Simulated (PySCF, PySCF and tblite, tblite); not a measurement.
# C6H9NSe: a path driven as rotation about a bond, and NMR exchange, part 2 of 2

PySCF and tblite. Atoms count from 0.

## 9. Shieldings, end: PBE0/pcSseg-1

Job settings and geometry (Å):

```
{"job": {"kind": "nmr", "xc": "PBE0", "basis": "pcSseg-1", "pop": false}, "charge": 0, "multiplicity": 1}
C     -2.637804    -0.839181    -0.440212
C     -1.509016    -0.141883    -0.500897
C     -0.657121     0.133236     0.643255
Se    -1.359796     0.189561     2.309526
N      0.636908     0.451344     0.424482
C      1.418448     1.022028     1.498957
C      1.325575     0.145203    -0.746130
C      1.105231    -0.895094    -1.540795
H     -2.961639    -1.294377     0.481178
H     -3.265391    -0.977156    -1.302902
H     -1.184511     0.292953    -1.438978
H      0.856698     1.824052     1.980799
H      1.638621     0.264500     2.255001
H      2.353676     1.414776     1.106648
H      2.136086     0.832111    -0.957635
H      1.697879    -1.037263    -2.425656
H      0.346566    -1.630264    -1.337745
```

Standard output:

```text
coarse grid: 65784 points
cycle   1  E = -2689.2990882102  dE =  1.810e-01  |g| = 7.662e-01  |ddm| = 3.935e+00
cycle   2  E = -2689.1408043376  dE =  1.583e-01  |g| = 9.484e-01  |ddm| = 1.544e+00
cycle   3  E = -2689.3265158467  dE = -1.857e-01  |g| = 4.541e-01  |ddm| = 1.407e+00
cycle   4  E = -2689.3758066163  dE = -4.929e-02  |g| = 6.669e-02  |ddm| = 5.006e-01
cycle   5  E = -2689.3764925723  dE = -6.860e-04  |g| = 3.274e-02  |ddm| = 9.087e-02
cycle   6  E = -2689.3767711961  dE = -2.786e-04  |g| = 7.857e-03  |ddm| = 3.722e-02
cycle   7  E = -2689.3767848395  dE = -1.364e-05  |g| = 2.703e-03  |ddm| = 7.267e-03
cycle   8  E = -2689.3767866778  dE = -1.838e-06  |g| = 5.100e-04  |ddm| = 3.153e-03
final grid: 139664 points
cycle   9  E = -2689.3768096043  dE =  2.593e-08  |g| = 7.984e-04  |ddm| = 3.026e-03
cycle  10  E = -2689.3768091967  dE =  4.076e-07  |g| = 1.445e-03  |ddm| = 2.333e-03
cycle  11  E = -2689.3768097613  dE = -5.646e-07  |g| = 2.478e-04  |ddm| = 1.626e-03
cycle  12  E = -2689.3768097752  dE = -1.388e-08  |g| = 3.239e-05  |ddm| = 2.688e-04
cycle  13  E = -2689.3768097755  dE = -2.469e-10  |g| = 5.691e-06  |ddm| = 3.203e-05
converged SCF energy = -2689.3768097755

GIAO shielding tensors (ppm)
atom      isotropic    diamagn.    paramagn.     s11        s22        s33       span
  0 C       49.983     252.890    -202.908    -57.098     41.292    165.755    222.852
  1 C       42.840     256.274    -213.434    -66.420     45.077    149.862    216.282
  2 C      -36.783     255.156    -291.939   -208.352    -15.254    113.257    321.610
  3 Se     511.218    2999.746   -2488.528   -936.956    630.668   1839.942   2776.898
  4 N       73.258     333.435    -260.177    -63.273    115.016    168.031    231.304
  5 C      137.985     244.014    -106.029    115.481    128.017    170.456     54.975
  6 C       43.819     254.155    -210.336    -65.867     78.958    118.366    184.233
  7 C       70.051     256.518    -186.467    -34.180     77.202    167.131    201.310
  8 H       24.621      31.458      -6.836     19.995     24.121     29.748      9.753
  9 H       25.942      28.888      -2.946     23.523     25.748     28.556      5.033
 10 H       24.468      33.157      -8.688     20.243     23.528     29.633      9.390
 11 H       27.547      29.171      -1.624     22.395     27.685     32.560     10.165
 12 H       27.677      28.727      -1.050     23.001     26.586     33.445     10.444
 13 H       28.629      29.402      -0.773     24.080     28.213     33.593      9.513
 14 H       25.200      31.675      -6.475     21.720     25.131     28.748      7.028
 15 H       26.363      29.467      -3.104     24.113     26.077     28.899      4.787
 16 H       26.624      32.769      -6.145     22.614     25.827     31.430      8.816
```

It took 34 s on 1 thread of Arm Neoverse V1, shared host; peak memory 1 GiB.

Key values: HOMO -5.63 eV, LUMO -1.96 eV; dipole 3.96 D.

## 10. The path in numbers

Job settings and geometry (Å):

```
{"job": {"smiles": "C=CC(=[Se])N(C)C=C", "charge": 0, "mult": 1, "motion": "rotation", "what": "enamine", "atoms": [6, 4], "drives": [{"terms": [["t", [7, 6, 4, 2], 0.25], ["t", [7, 6, 4, 5], 0.25], ["t", [14, 6, 4, 2], 0.25], ["t", [14, 6, 4, 5], 0.25]], "by": 180, "n": 12}], "flip": [6, 4], "study": "path", "level": {"kind": "nmr", "xc": "PBE0", "basis": "pcSseg-1"}, "fields": [200, 360, 700], "first": 4, "seed": 964, "kind": "path"}, "charge": 0, "multiplicity": 1}
C     -3.020585    -0.081169    -0.462580
C     -1.780522    -0.512422    -0.267599
C     -0.852757     0.079762     0.691066
Se    -1.504705     0.689901     2.262536
N      0.461667     0.090833     0.377213
C      1.480596     0.378051     1.360593
C      0.887326    -0.106841    -0.929116
C      2.150090    -0.247827    -1.319455
H     -3.397577     0.783306     0.058409
H     -3.691466    -0.572231    -1.145364
H     -1.416043    -1.382155    -0.802001
H      1.011624     0.633054     2.307908
H      2.114219    -0.498899     1.504086
H      2.093978     1.216548     1.029134
H      0.095041    -0.097905    -1.663182
H      2.373814    -0.366128    -2.363544
H      2.988302    -0.257090    -0.648014
```

Standard output:

```text
stationary points (kcal/mol above the start)
  n  kind          group   xTB      DFT    lowest mode
  0  minimum      C1       0.00     0.00      44.3
  1  saddle       C1       3.79     4.31    -111.7
  2  minimum      C1       0.47     1.83      57.6

GFN2-xTB energies: T/K, barrier G, reaction G (kcal/mol), k forward, k back (1/s)
 150.00     3.08     0.51      1e+08   5.46e+08
 200.00     3.12     0.51   1.64e+09   5.99e+09
 250.00     3.16     0.51   9.08e+09   2.55e+10
 298.15     3.21     0.51   2.78e+10   6.55e+10
 350.00     3.27     0.50   6.62e+10   1.36e+11
 400.00     3.34     0.48   1.24e+11   2.29e+11
 500.00     3.52     0.45   3.03e+11   4.74e+11

PBE0/pcSseg-1 + D3(BJ) energies: T/K, barrier G, reaction G (kcal/mol), k forward, k back (1/s)
 150.00     3.60     1.87   1.77e+07    9.3e+09
 200.00     3.63     1.88   4.48e+08   5.02e+10
 250.00     3.67     1.88   3.21e+09    1.4e+11
 298.15     3.72     1.87   1.16e+10   2.73e+11
 350.00     3.79     1.86   3.15e+10   4.57e+11
 400.00     3.86     1.85   6.48e+10   6.62e+11
 500.00     4.03     1.81    1.8e+11   1.11e+12
```

Barriers by level (kcal/mol; entropies in cal/(mol K)). Zero-point and thermal terms come from xTB in every row. ΔG‡ leaves symmetry out; the rate counts one path; effective ΔG‡, where given, is the barrier that would give that rate by Eyring's equation alone:

```csv
level,ΔE‡,with zero-point,ΔH‡,ΔS‡,ΔG‡ (298 K),ΔE of reaction,k at 298 K (1/s),effective ΔG‡
GFN2-xTB,3.79,3.03,2.81,-1.3,3.21,0.46,2.8e+10,3.21
PBE0/pcSseg-1 + D3(BJ),4.31,3.55,3.33,-1.3,3.72,1.83,1.2e+10,3.72
```

Sites that the driver pairs across this motion, and where their lines would merge (no couplings; faster rotations or exchange between molecules can average them sooner):

```csv
nucleus,sites: shielding (ppm),proton frequency (MHz),spread (Hz),coalescence (K),lines at 298 K
77Se,Se3: 577; Se3 (end): 511,700,8778,not given,–
13C,C7: 86.1; C7 (end): 70.1,700,2834,not given,–
13C,C5: 146.2; C5 (end): 138.0,700,1450,not given,–
13C,C0: 46.7; C0 (end): 50.0,700,584,not given,–
1H,H14: 24.51; H14 (end): 25.20,700,485,not given,–
1H,H15: 26.98; H15 (end): 26.36,700,432,not given,–
1H,H16: 27.18; H16 (end): 26.62,700,386,not given,–
1H,H10: 24.94; H10 (end): 24.47,700,331,not given,–
```

A dash: the driver gave no coalescence for this row (it judged the minor form too scarce).

Rows that set an atom against itself at the end compare its shielding in the two forms.

## 11. Shieldings, start: PBE0/pcSseg-1

Job settings and geometry (Å):

```
{"job": {"kind": "nmr", "xc": "PBE0", "basis": "pcSseg-1", "scf": {"conv": 0.01, "max_cycle": 60}, "pop": false}, "charge": 0, "multiplicity": 1}
C     -3.020585    -0.081169    -0.462580
C     -1.780522    -0.512422    -0.267599
C     -0.852757     0.079762     0.691066
Se    -1.504705     0.689901     2.262536
N      0.461667     0.090833     0.377213
C      1.480596     0.378051     1.360593
C      0.887326    -0.106841    -0.929116
C      2.150090    -0.247827    -1.319455
H     -3.397577     0.783306     0.058409
H     -3.691466    -0.572231    -1.145364
H     -1.416043    -1.382155    -0.802001
H      1.011624     0.633054     2.307908
H      2.114219    -0.498899     1.504086
H      2.093978     1.216548     1.029134
H      0.095041    -0.097905    -1.663182
H      2.373814    -0.366128    -2.363544
H      2.988302    -0.257090    -0.648014
```

Standard output:

```text
final grid: 139664 points
cycle   1  E = -2689.3020914519  dE =  1.816e-01  |g| = 7.719e-01  |ddm| = 3.945e+00
cycle   2  E = -2689.1283795083  dE =  1.737e-01  |g| = 9.853e-01  |ddm| = 1.554e+00
cycle   3  E = -2689.3292064120  dE = -2.008e-01  |g| = 4.568e-01  |ddm| = 1.425e+00
cycle   4  E = -2689.3792363557  dE = -5.003e-02  |g| = 6.665e-02  |ddm| = 5.050e-01
cycle   5  E = -2689.3799749268  dE = -7.386e-04  |g| = 2.865e-02  |ddm| = 8.877e-02
converged SCF energy = -2689.3799749268

GIAO shielding tensors (ppm)
atom      isotropic    diamagn.    paramagn.     s11        s22        s33       span
  0 C       46.998     252.624    -205.626    -61.347     39.430    162.911    224.258
  1 C       45.398     256.373    -210.975    -67.120     53.967    149.347    216.467
  2 C      -38.422     252.842    -291.263   -211.145     -8.558    104.438    315.583
  3 Se     606.183    2999.296   -2393.113   -842.504    785.079   1875.975   2718.479
  4 N       70.015     332.896    -262.882    -56.261     89.416    176.888    233.149
  5 C      146.541     246.052     -99.511    128.296    134.325    177.003     48.706
  6 C       46.317     255.687    -209.369    -59.986     65.962    132.977    192.963
  7 C       87.688     255.082    -167.394      2.552     86.376    174.135    171.583
  8 H       24.808      31.208      -6.400     19.991     24.370     30.062     10.070
  9 H       25.935      28.395      -2.460     23.053     26.269     28.484      5.430
 10 H       24.900      32.561      -7.660     21.574     24.336     28.791      7.217
 11 H       25.472      29.737      -4.265     17.556     26.989     31.870     14.314
 12 H       28.517      30.296      -1.779     24.048     26.673     34.831     10.782
 13 H       28.738      30.246      -1.508     25.384     26.671     34.160      8.777
 14 H       24.377      33.605      -9.228     20.122     23.058     29.951      9.829
 15 H       26.941      29.617      -2.676     24.630     26.142     30.052      5.422
 16 H       27.195      31.879      -4.684     24.504     25.309     31.772      7.268
```

It took 27 s on 1 thread of Arm Neoverse V1, shared host; peak memory 1 GiB.

This run: HOMO -5.75 eV, LUMO -2.08 eV; dipole 3.77 D.

The input is unsound on purpose (SCF threshold far too loose), so these values are not to be used.

## 12. Single-point energy, saddle of leg 1: PBE0/pcSseg-1

Job settings and geometry (Å):

```
{"job": {"kind": "sp", "xc": "PBE0", "basis": "pcSseg-1", "scf": {"conv": 0.01, "max_cycle": 60}, "pop": false}, "charge": 0, "multiplicity": 1}
C     -2.892177    -0.557275    -0.362407
C     -1.617269    -0.201466    -0.479184
C     -0.754516     0.129867     0.641542
Se    -1.377629     0.213473     2.339376
N      0.532199     0.386861     0.377155
C      1.447601     0.763695     1.429286
C      1.090954     0.306155    -0.926546
C      1.672620    -0.785433    -1.385233
H     -3.363912    -0.625987     0.603800
H     -3.496102    -0.787689    -1.222367
H     -1.156161    -0.143746    -1.457995
H      1.068131     1.640063     1.959931
H      1.546960    -0.047386     2.154515
H      2.419452     0.987753     0.995648
H      1.045744     1.224598    -1.504187
H      2.120067    -0.814209    -2.362644
H      1.714037    -1.689273    -0.800691
```

Standard output:

```text
final grid: 139664 points
cycle   1  E = -2689.2963547590  dE =  1.601e-01  |g| = 7.577e-01  |ddm| = 3.964e+00
cycle   2  E = -2689.1297352353  dE =  1.666e-01  |g| = 9.547e-01  |ddm| = 1.616e+00
cycle   3  E = -2689.3206532870  dE = -1.909e-01  |g| = 4.642e-01  |ddm| = 1.474e+00
cycle   4  E = -2689.3723870979  dE = -5.173e-02  |g| = 6.092e-02  |ddm| = 5.083e-01
cycle   5  E = -2689.3729976574  dE = -6.106e-04  |g| = 2.609e-02  |ddm| = 7.153e-02
converged SCF energy = -2689.3729976574
```

Run time: 11 s. Hardware: 1 thread of Arm Neoverse V1, shared host; peak memory 0.88 GiB.

Key values: HOMO -5.52 eV, LUMO -1.78 eV; dipole 4.87 D.

The input is unsound on purpose (SCF threshold far too loose), so these values are not to be used.

## 13. Shieldings, end: PBE0/pcSseg-1

Job settings and geometry (Å):

```
{"job": {"kind": "nmr", "xc": "PBE0", "basis": "pcSseg-1", "scf": {"conv": 0.01, "max_cycle": 60}, "pop": false}, "charge": 0, "multiplicity": 1}
C     -2.637804    -0.839181    -0.440212
C     -1.509016    -0.141883    -0.500897
C     -0.657121     0.133236     0.643255
Se    -1.359796     0.189561     2.309526
N      0.636908     0.451344     0.424482
C      1.418448     1.022028     1.498957
C      1.325575     0.145203    -0.746130
C      1.105231    -0.895094    -1.540795
H     -2.961639    -1.294377     0.481178
H     -3.265391    -0.977156    -1.302902
H     -1.184511     0.292953    -1.438978
H      0.856698     1.824052     1.980799
H      1.638621     0.264500     2.255001
H      2.353676     1.414776     1.106648
H      2.136086     0.832111    -0.957635
H      1.697879    -1.037263    -2.425656
H      0.346566    -1.630264    -1.337745
```

Standard output:

```text
final grid: 139664 points
cycle   1  E = -2689.2991176175  dE =  1.810e-01  |g| = 7.662e-01  |ddm| = 3.935e+00
cycle   2  E = -2689.1407687579  dE =  1.583e-01  |g| = 9.485e-01  |ddm| = 1.545e+00
cycle   3  E = -2689.3265412943  dE = -1.858e-01  |g| = 4.541e-01  |ddm| = 1.407e+00
cycle   4  E = -2689.3758298330  dE = -4.929e-02  |g| = 6.668e-02  |ddm| = 5.005e-01
cycle   5  E = -2689.3765155553  dE = -6.857e-04  |g| = 3.275e-02  |ddm| = 9.085e-02
converged SCF energy = -2689.3765155553

GIAO shielding tensors (ppm)
atom      isotropic    diamagn.    paramagn.     s11        s22        s33       span
  0 C       50.543     253.188    -202.645    -56.125     44.282    163.471    219.595
  1 C       44.600     255.740    -211.140    -65.420     46.376    152.843    218.263
  2 C      -37.180     255.030    -292.210   -207.984    -17.549    113.992    321.977
  3 Se     542.053    2999.947   -2457.894   -842.348    631.478   1837.030   2679.379
  4 N       71.749     333.585    -261.837    -64.591    113.466    166.371    230.962
  5 C      137.760     243.991    -106.231    115.239    127.673    170.369     55.130
  6 C       44.344     254.367    -210.023    -65.073     80.531    117.574    182.646
  7 C       71.316     256.069    -184.753    -33.489     76.589    170.847    204.336
  8 H       24.729      31.516      -6.787     20.235     24.228     29.725      9.489
  9 H       26.087      28.937      -2.850     23.396     26.174     28.691      5.296
 10 H       24.306      33.151      -8.845     20.222     23.208     29.488      9.266
 11 H       27.527      29.178      -1.651     22.366     27.687     32.528     10.162
 12 H       27.631      28.731      -1.101     22.958     26.615     33.318     10.360
 13 H       28.568      29.400      -0.832     23.968     28.201     33.534      9.567
 14 H       25.222      31.683      -6.461     21.728     25.332     28.606      6.878
 15 H       26.268      29.472      -3.204     24.022     25.948     28.833      4.810
 16 H       26.622      32.749      -6.127     22.691     26.032     31.143      8.451
```

It took 28 s on 1 thread of Arm Neoverse V1, shared host; peak memory 1 GiB.

Key values: HOMO -5.68 eV, LUMO -1.96 eV; dipole 4.22 D.

The input is unsound on purpose (SCF threshold far too loose), so these values are not to be used.

## 14. Second level: PBE0/pcSseg-1 + D3(BJ)

Job settings and geometry (Å):

```
{"job": {"smiles": "C=CC(=[Se])N(C)C=C", "charge": 0, "mult": 1, "motion": "rotation", "what": "enamine", "atoms": [6, 4], "drives": [{"terms": [["t", [7, 6, 4, 2], 0.25], ["t", [7, 6, 4, 5], 0.25], ["t", [14, 6, 4, 2], 0.25], ["t", [14, 6, 4, 5], 0.25]], "by": 180, "n": 12}], "flip": [6, 4], "study": "path", "level": {"kind": "nmr", "xc": "PBE0", "basis": "pcSseg-1", "bad": "SCF threshold far too loose", "scf": {"conv": 0.01, "max_cycle": 60}}, "fields": [200, 360, 700], "first": 4, "seed": 964, "kind": "pathvar"}, "charge": 0, "multiplicity": 1}
C     -3.020585    -0.081169    -0.462580
C     -1.780522    -0.512422    -0.267599
C     -0.852757     0.079762     0.691066
Se    -1.504705     0.689901     2.262536
N      0.461667     0.090833     0.377213
C      1.480596     0.378051     1.360593
C      0.887326    -0.106841    -0.929116
C      2.150090    -0.247827    -1.319455
H     -3.397577     0.783306     0.058409
H     -3.691466    -0.572231    -1.145364
H     -1.416043    -1.382155    -0.802001
H      1.011624     0.633054     2.307908
H      2.114219    -0.498899     1.504086
H      2.093978     1.216548     1.029134
H      0.095041    -0.097905    -1.663182
H      2.373814    -0.366128    -2.363544
H      2.988302    -0.257090    -0.648014
```

Standard output:

```text
stationary points (kcal/mol above the start)
  n  kind          group   xTB      DFT    lowest mode
  0  minimum      C1       0.00     0.00      44.3
  1  saddle       C1       3.79     4.28    -111.7
  2  minimum      C1       0.47     1.87      57.6

GFN2-xTB energies: T/K, barrier G, reaction G (kcal/mol), k forward, k back (1/s)
 150.00     3.08     0.51      1e+08   5.46e+08
 200.00     3.12     0.51   1.64e+09   5.99e+09
 250.00     3.16     0.51   9.08e+09   2.55e+10
 298.15     3.21     0.51   2.78e+10   6.55e+10
 350.00     3.27     0.50   6.62e+10   1.36e+11
 400.00     3.34     0.48   1.24e+11   2.29e+11
 500.00     3.52     0.45   3.03e+11   4.74e+11

PBE0/pcSseg-1 + D3(BJ) energies: T/K, barrier G, reaction G (kcal/mol), k forward, k back (1/s)
 150.00     3.57     1.91   1.99e+07    1.2e+10
 200.00     3.60     1.92    4.9e+08   6.09e+10
 250.00     3.64     1.92   3.44e+09   1.63e+11
 298.15     3.69     1.91   1.23e+10   3.11e+11
 350.00     3.75     1.90   3.31e+10    5.1e+11
 400.00     3.83     1.89   6.78e+10   7.29e+11
 500.00     4.00     1.85   1.86e+11    1.2e+12
```

This level is unsound on purpose: SCF threshold far too loose. Its values are not to be used.

Barriers by level (kcal/mol; entropies in cal/(mol K)). Zero-point and thermal terms come from xTB in every row. ΔG‡ leaves symmetry out; the rate counts one path; effective ΔG‡, where given, is the barrier that would give that rate by Eyring's equation alone:

| level | ΔE‡ | with zero-point | ΔH‡ | ΔS‡ | ΔG‡ (298 K) | ΔE of reaction | k at 298 K (1/s) | effective ΔG‡ |
| --- | --- | --- | --- | --- | --- | --- | --- | --- |
| GFN2-xTB | 3.79 | 3.03 | 2.81 | -1.3 | 3.21 | 0.46 | 2.8e+10 | 3.21 |
| PBE0/pcSseg-1 + D3(BJ) | 4.27 | 3.51 | 3.29 | -1.3 | 3.69 | 1.87 | 1.2e+10 | 3.69 |

## 15. Results

This closing draws on all 2 parts.

| quantity | value |
| --- | --- |
| barrier (PBE0/pcSseg-1 + D3(BJ)) | ΔE‡ 4.3, ΔG‡(298 K) 3.7 kcal/mol |
| barrier (GFN2-xTB) | ΔE‡ 3.8 kcal/mol |
| rate at 298 K | 1.2e+10 s⁻¹ |
| end of the path | 1.8 kcal/mol from the start |

What this shows: The barrier is 4.3 kcal/mol at the DFT level (xTB: 3.8); with thermal terms and the count of paths the DFT value gives a rate of 1.2e+10 s⁻¹ at 298 K. An error of 1.4 kcal/mol changes that rate tenfold.
